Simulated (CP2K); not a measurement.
# C2H6Cl2Si2 (SMILES C=C[SiH2][SiH](Cl)Cl): PM6

Aim: the vertical ionisation energy of C2H6Cl2Si2 at PM6, from 2 runs. 

Program for the calculation: CP2K 2026.2.

**1. The structure to begin with**

C2H6Cl2Si2: 12 atoms, total charge 0, spin state singlet. As SMILES, `C=C[SiH2][SiH](Cl)Cl`. The shape comes from a force field and isn't a relaxed structure. This is one conformer, not always the lowest.

Bond lengths: C1–C2 1.323 Å, C2–Si3 1.849 Å, Si3–Si4 2.351 Å, Si4–Cl5 2.048 Å, Si4–Cl6 2.053 Å, C1–H7 1.049 Å, C1–H8 1.117 Å, C2–H9 1.115 Å, Si3–H10 1.523 Å, Si3–H11 1.445 Å, Si4–H12 1.467 Å. Some angles: C1–C2–Si3 127.7°, C2–Si3–Si4 110.7°, Si3–Si4–Cl5 112.1°, Si3–Si4–Cl6 110.6°, Cl5–Si4–Cl6 105.3°, C1–C2–H9 118.1°, Si3–C2–H9 114.2°, C2–C1–H7 124.1°, C2–C1–H8 121.2°, C2–Si3–H10 109.1°.

**2. Energy and gradient at PM6**

Contents of molecule.inp:

```
&GLOBAL
    PROJECT molecule
    RUN_TYPE ENERGY_FORCE
    PRINT_LEVEL MEDIUM
&END
&FORCE_EVAL
    METHOD QUICKSTEP
    &DFT
        &QS
            METHOD PM6
            EPS_DEFAULT 1.0E-10
            &SE
                &COULOMB
                    CUTOFF [angstrom] 50
                    RC_RANGE [angstrom] 0
                &END
                &EXCHANGE
                    CUTOFF [angstrom] 50
                    RC_RANGE [angstrom] 0
                &END
            &END
        &END
        &POISSON
            PERIODIC NONE
            POISSON_SOLVER ANALYTIC
        &END
        &SCF
            SCF_GUESS ATOMIC
            EPS_SCF 1.0E-07
            MAX_SCF 40
            &OT
                MINIMIZER DIIS
                PRECONDITIONER FULL_SINGLE_INVERSE
            &END
            &OUTER_SCF
                EPS_SCF 1.0E-07
                MAX_SCF 5
            &END
        &END
        &PRINT
            &MOMENTS
                PERIODIC F
                REFERENCE COM
                MAX_MOMENT 1
            &END
            &MO_CUBES
                NLUMO 5
                NHOMO -1
                WRITE_CUBE F
            &END
            &HIRSHFELD OFF
            &END
        &END
    &END
    &SUBSYS
        &CELL
            ABC 17 17.2 15.2
            PERIODIC NONE
        &END
        &COORD
            SCALED T
            C    0.40567941   0.37519767   0.54055263
            C    0.44691471   0.42212209   0.48932237
            Si   0.54504412   0.46429070   0.51130263
            Si   0.53915000   0.60087791   0.51184211
            Cl   0.64796765   0.65027326   0.52675000
            Cl   0.49795588   0.64152907   0.39351974
            H    0.35203235   0.34972674   0.52231579
            H    0.42818529   0.35700000   0.60648026
            H    0.42234412   0.43713372   0.42347368
            H    0.60279118   0.43480233   0.44238816
            H    0.57474412   0.43811628   0.59527632
            H    0.48620294   0.63097674   0.58002632
        &END
    &END
    &PRINT
        &FORCES ON
        &END
    &END
&END
```

The run is started by

```console
OMP_NUM_THREADS=1 cp2k.psmp -i molecule.inp > molecule.out 2>&1
```

Output:

```text
CP2K| version string:                                       CP2K version 2026.2
 CP2K| Input file name                                              molecule.inp

 GLOBAL| Basis set file name                                           BASIS_SET
 GLOBAL| Potential file name                                           POTENTIAL
 GLOBAL| Coordinate file name                                      __STD_INPUT__
 GLOBAL| Method name                                                        CP2K
 GLOBAL| Project name                                                   molecule
 GLOBAL| Run type                                                   ENERGY_FORCE
 GLOBAL| FFT library                                                       FFTW3
 GLOBAL| Diagonalization library                                       ScaLAPACK
 GLOBAL| Global print level                                               MEDIUM
 GLOBAL| Total number of message passing processes                             1
 GLOBAL| Number of threads for this process                                    1
 GLOBAL| CPU model name                                                  UNKNOWN

 CELL| Volume [angstrom^3]:                                          4444.480000
 CELL| Vector a [angstrom]:      17.000     0.000     0.000   |a| =    17.000000
 CELL| Vector b [angstrom]:       0.000    17.200     0.000   |b| =    17.200000
 CELL| Vector c [angstrom]:       0.000     0.000    15.200   |c| =    15.200000
 CELL| Angle (b,c), alpha [degree]:                                    90.000000
 CELL| Angle (a,c), beta  [degree]:                                    90.000000
 CELL| Angle (a,b), gamma [degree]:                                    90.000000
 CELL| Numerically orthorhombic:                                             YES
 CELL| Periodicity                                                          NONE

 GENERATE|  Preliminary Number of Bonds generated:                             0
 GENERATE|  Achieved consistency in connectivity generation.

                                   2008 - 2015

 SEMIEMPIRICAL|                             Coulomb Integral cutoff/taper values
 SEMIEMPIRICAL| Cutoff [a.u.]                                             94.486
 SEMIEMPIRICAL| Taper  [a.u.]                                             94.486
 SEMIEMPIRICAL| Range  [a.u.]                                              0.000

 SEMIEMPIRICAL|                            Exchange Integral cutoff/taper values
 SEMIEMPIRICAL| Cutoff [a.u.]                                             94.486
 SEMIEMPIRICAL| Taper  [a.u.]                                             94.486
 SEMIEMPIRICAL| Range  [a.u.]                                              0.000

 ATOMIC KIND INFORMATION

  1. Atomic kind: C                                     Number of atoms:       2

     Orbital Basis Set                                             Carbon_STO-6G

       Number of orbital shell sets:                                           2
       Number of orbital shells:                                               2
       Number of primitive Cartesian functions:                               12
       Number of Cartesian basis functions:                                    4
       Number of spherical basis functions:                                    4
       Norm type:                                                              2

     AE Potential information for                                         Carbon
       Gaussian exponent of the core charge distribution:               3.373250
       Electronic configuration (s p d ...):                       2   2   0   0

  2. Atomic kind: Si                                    Number of atoms:       2

     Orbital Basis Set                                            Silicon_STO-6G

       Number of orbital shell sets:                                           3
       Number of orbital shells:                                               3
       Number of primitive Cartesian functions:                               18
       Number of Cartesian basis functions:                                   10
       Number of spherical basis functions:                                    9
       Norm type:                                                              2

     AE Potential information for                                        Silicon
       Gaussian exponent of the core charge distribution:               1.623245
       Electronic configuration (s p d ...):                       2   2   0   0

  3. Atomic kind: Cl                                    Number of atoms:       2

     Orbital Basis Set                                           Chlorine_STO-6G

       Number of orbital shell sets:                                           3
       Number of orbital shells:                                               3
       Number of primitive Cartesian functions:                               18
       Number of Cartesian basis functions:                                   10
       Number of spherical basis functions:                                    9
       Norm type:                                                              2

     AE Potential information for                                       Chlorine
       Gaussian exponent of the core charge distribution:               2.040608
       Electronic configuration (s p d ...):                       2   5   0   0

  4. Atomic kind: H                                     Number of atoms:       6

     Orbital Basis Set                                           Hydrogen_STO-6G

       Number of orbital shell sets:                                           1
       Number of orbital shells:                                               1
       Number of primitive Cartesian functions:                                6
       Number of Cartesian basis functions:                                    1
       Number of spherical basis functions:                                    1
       Norm type:                                                              2

     AE Potential information for                                       Hydrogen
       Gaussian exponent of the core charge distribution:              12.500000
       Electronic configuration (s p d ...):                       1   0   0   0

 MOLECULE KIND INFORMATION

 All atoms are their own molecule, skipping detailed information

 TOTAL NUMBERS AND MAXIMUM NUMBERS

  Total number of            - Atomic kinds:                                   4
                             - Atoms:                                         12
                             - Shell sets:                                    22
                             - Shells:                                        22
                             - Primitive Cartesian functions:                132
                             - Cartesian basis functions:                     54
                             - Spherical basis functions:                     50

  Maximum angular momentum of the orbital basis functions:                     2

 MODULE QUICKSTEP: ATOMIC COORDINATES IN ANGSTROM

   Atom Kind Element         X             Y             Z       Z(eff)     Mass
      1    1 C     6      6.896550      6.453400      8.216400   4.0000  12.0107
      2    1 C     6      7.597550      7.260500      7.437700   4.0000  12.0107
      3    2 Si   14      9.265750      7.985800      7.771800   4.0000  28.0855
[... 8 lines of this table left out ...]
     12    4 H     1      8.265450     10.852800      8.816400   1.0000   1.0079

 SCF PARAMETERS         Density guess:                                    ATOMIC
                        --------------------------------------------------------
                        max_scf:                                              40
                        max_scf_history:                                       0
                        max_diis:                                              4
                        --------------------------------------------------------
                        eps_scf:                                        1.00E-07
                        eps_scf_history:                                0.00E+00
                        eps_diis:                                       0.00E+00
                        eps_eigval:                                     1.00E-05
                        --------------------------------------------------------
                        level_shift [a.u.]:                             0.000000
                        --------------------------------------------------------
                        Outer loop SCF in use
                        No variables optimised in outer loop
                        eps_scf                                         1.00E-07
                        max_scf                                                5
                        No outer loop optimization
                        step_size                                       5.00E-01

 PW_GRID| Information for grid number                                          1
 PW_GRID| Cutoff [a.u.]                                                      1.0
 PW_GRID| spherical cutoff:                                                   NO
 PW_GRID|   Bounds   1             -7       7                Points:          15
 PW_GRID|   Bounds   2             -7       7                Points:          15
 PW_GRID|   Bounds   3             -7       7                Points:          15
 PW_GRID| Volume element (a.u.^3)   8.887         Volume (a.u.^3)     29992.8381
 PW_GRID| Grid span                                                    FULLSPACE

 POISSON| Solver                                                        ANALYTIC
 POISSON| Periodicity                                                       NONE

 Extrapolation method: initial_guess

 Number of electrons:                                                         36
 Number of occupied orbitals:                                                 18
 Number of molecular orbitals:                                                18

 Number of orbital functions:                                                 50
 Number of independent orbital functions:                                     50

 SCF WAVEFUNCTION OPTIMIZATION

  ----------------------------------- OT ---------------------------------------
  Minimizer      : DIIS                : direct inversion
                                         in the iterative subspace
                                         using   7 DIIS vectors
                                         safer DIIS on
  Preconditioner : FULL_SINGLE_INVERSE : inversion of
                                         H + eS - 2*(Sc)(c^T*H*c+const)(Sc)^T
  Precond_solver : DEFAULT
  stepsize       :    0.08000000                  energy_gap     :    0.08000000
  eps_taylor     :   0.10000E-15                  max_taylor     :             4
  ----------------------------------- OT ---------------------------------------

  Step     Update method      Time    Convergence         Total energy    Change
  ------------------------------------------------------------------------------
     1 OT DIIS     0.80E-01    0.0     0.18635624       -30.2431749819 -3.02E+01
     2 OT DIIS     0.80E-01    0.0     0.11640489       -31.9373671347 -1.69E+00
     3 OT DIIS     0.80E-01    0.0     0.09504440       -32.7011049525 -7.64E-01
[... 36 lines of this table left out ...]
    40 OT DIIS     0.80E-01    0.0     0.00047067       -36.1257275425 -1.61E-04

  Leaving inner SCF loop after reaching    40 steps.

  Core-core repulsion energy [eV]:                           2296.73824055791647
  Core Hamiltonian energy [eV]:                             -1535.43870148996871
  Two-electron integral energy [eV]:                        -3488.66115664591462
  Electronic energy [eV]:                                   -3279.76927981292556

  Total energy [eV]:                                         -983.03103925500955

  Atomic reference energy [eV]:                               980.85203598992621
  Heat of formation [kcal/mol]:                               -50.24901300153734

  outer SCF iter =    1 RMS gradient =   0.47E-03 energy =        -36.1257275425

  ----------------------------------- OT ---------------------------------------
  Minimizer      : DIIS                : direct inversion
                                         in the iterative subspace
                                         using   7 DIIS vectors
                                         safer DIIS on
  Preconditioner : FULL_SINGLE_INVERSE : inversion of
                                         H + eS - 2*(Sc)(c^T*H*c+const)(Sc)^T
  Precond_solver : DEFAULT
  stepsize       :    0.08000000                  energy_gap     :    0.08000000
  eps_taylor     :   0.10000E-15                  max_taylor     :             4
  ----------------------------------- OT ---------------------------------------

  Step     Update method      Time    Convergence         Total energy    Change
  ------------------------------------------------------------------------------
     1 OT DIIS     0.80E-01    0.0     0.00256377       -36.1258963583 -1.69E-04
     2 OT DIIS     0.80E-01    0.0     0.00192651       -36.1263089198 -4.13E-04
     3 OT DIIS     0.80E-01    0.0     0.00077322       -36.1268605200 -5.52E-04
[... 16 lines of this table left out ...]
    20 OT DIIS     0.80E-01    0.0     0.00000004       -36.1270148381 -3.54E-12

  *** SCF run converged in    20 steps ***

  Core-core repulsion energy [eV]:                           2296.73824055791647
  Core Hamiltonian energy [eV]:                             -1535.77890117164338
  Two-electron integral energy [eV]:                        -3488.05081547598411
  Electronic energy [eV]:                                   -3279.80430890963498

  Total energy [eV]:                                         -983.06606835171897

  Atomic reference energy [eV]:                               980.85203598992621
  Heat of formation [kcal/mol]:                               -51.05680322571480

  outer SCF iter =    2 RMS gradient =   0.43E-07 energy =        -36.1270148381
  outer SCF loop converged in   2 iterations or   60 steps

 POPULATION ANALYSIS

  # Atom   Element   Kind        Atomic population                    Net charge
       1      C         1                 4.166344                     -0.166344
       2      C         1                 4.474123                     -0.474123
       3      Si        2                 3.780862                      0.219138
[... 8 lines of this table left out ...]
      12      H         4                 1.015896                     -0.015896
 # Total charge                          36.000000                     -0.000000

 SE_DIPOLE| Dipole type                                             non-periodic
 SE_DIPOLE| Moment [a.u.]           0.49785604       0.77972938      -0.46301866
 SE_DIPOLE| Moment [Debye]          1.26542372       1.98187422      -1.17687594
 SE_DIPOLE| Derivative [a.u.]       0.00000000       0.00000000       0.00000000

 *** WARNING in qs_scf_post_se.F:140 :: Printing of MO cube files not ***
 *** implemented for Semi-Empirical method.                           ***

 ENERGY| Total FORCE_EVAL ( QS ) energy [hartree]            -36.127014838125106

 FORCES| Atomic forces [hartree/bohr]
 FORCES|   Atom     x               y               z               |f|
 FORCES|      1  1.98295930E-02 -5.23614168E-03  2.28736261E-02   3.07218605E-02
 FORCES|      2 -2.14579178E-04  9.03042527E-03 -1.52841653E-02   1.77538822E-02
 FORCES|      3  5.30196006E-03  2.98069145E-02 -1.65163496E-02   3.44869937E-02
[... 9 lines of this table left out ...]
 FORCES| Sum    -3.12250226E-17  4.16333634E-17 -1.35308431E-16
 FORCES| Total atomic force                                       1.44971413E-16

 MEMORY| Estimated peak process memory [MiB]                                 140

 -------------------------------------------------------------------------------
 ----                             MULTIGRID INFO                            ----
 -------------------------------------------------------------------------------
 total grid count     :          2970              cutoff [a.u.]            1.00

 -------------------------------------------------------------------------------
 -                                                                             -
 -                                T I M I N G                                  -
 -                                                                             -
 -------------------------------------------------------------------------------
 SUBROUTINE                       CALLS  ASD         SELF TIME        TOTAL TIME
                                MAXIMUM       AVERAGE  MAXIMUM  AVERAGE  MAXIMUM
 CP2K                                 1  1.0    0.004    0.004    0.679    0.679
 qs_forces                            1  2.0    0.000    0.000    0.668    0.668
 qs_energies                          1  3.0    0.000    0.000    0.659    0.659
 scf_env_do_scf                       1  4.0    0.000    0.000    0.654    0.654
 scf_env_do_scf_inner_loop           60  5.0    0.004    0.004    0.634    0.634
 qs_scf_new_mos                      60  6.0    0.000    0.000    0.547    0.547
 qs_scf_loop_do_ot                   60  7.0    0.000    0.000    0.546    0.546
 ot_scf_mini                         60  8.0    0.001    0.001    0.518    0.518
 dbcsr_multiply_generic            1204 11.2    0.030    0.030    0.462    0.462
 ot_mini                             60  9.0    0.000    0.000    0.346    0.346
 qs_ot_get_derivative                60 10.0    0.000    0.000    0.285    0.285
 make_m2s                          2408 12.2    0.014    0.014    0.189    0.189
 qs_ot_get_derivative_diag           39 11.0    0.001    0.001    0.150    0.150
 multiply_cannon                   1204 12.2    0.073    0.073    0.131    0.131
 qs_ot_get_p                         62  8.9    0.000    0.000    0.125    0.125
 -------------------------------------------------------------------------------

 -------------------------------------------------------------------------------
```

Wall time 1.1 s (1 thread of Arm Neoverse N1, shared host); peak memory 0.14 GiB.

(Part 1 of 2 ends here.)
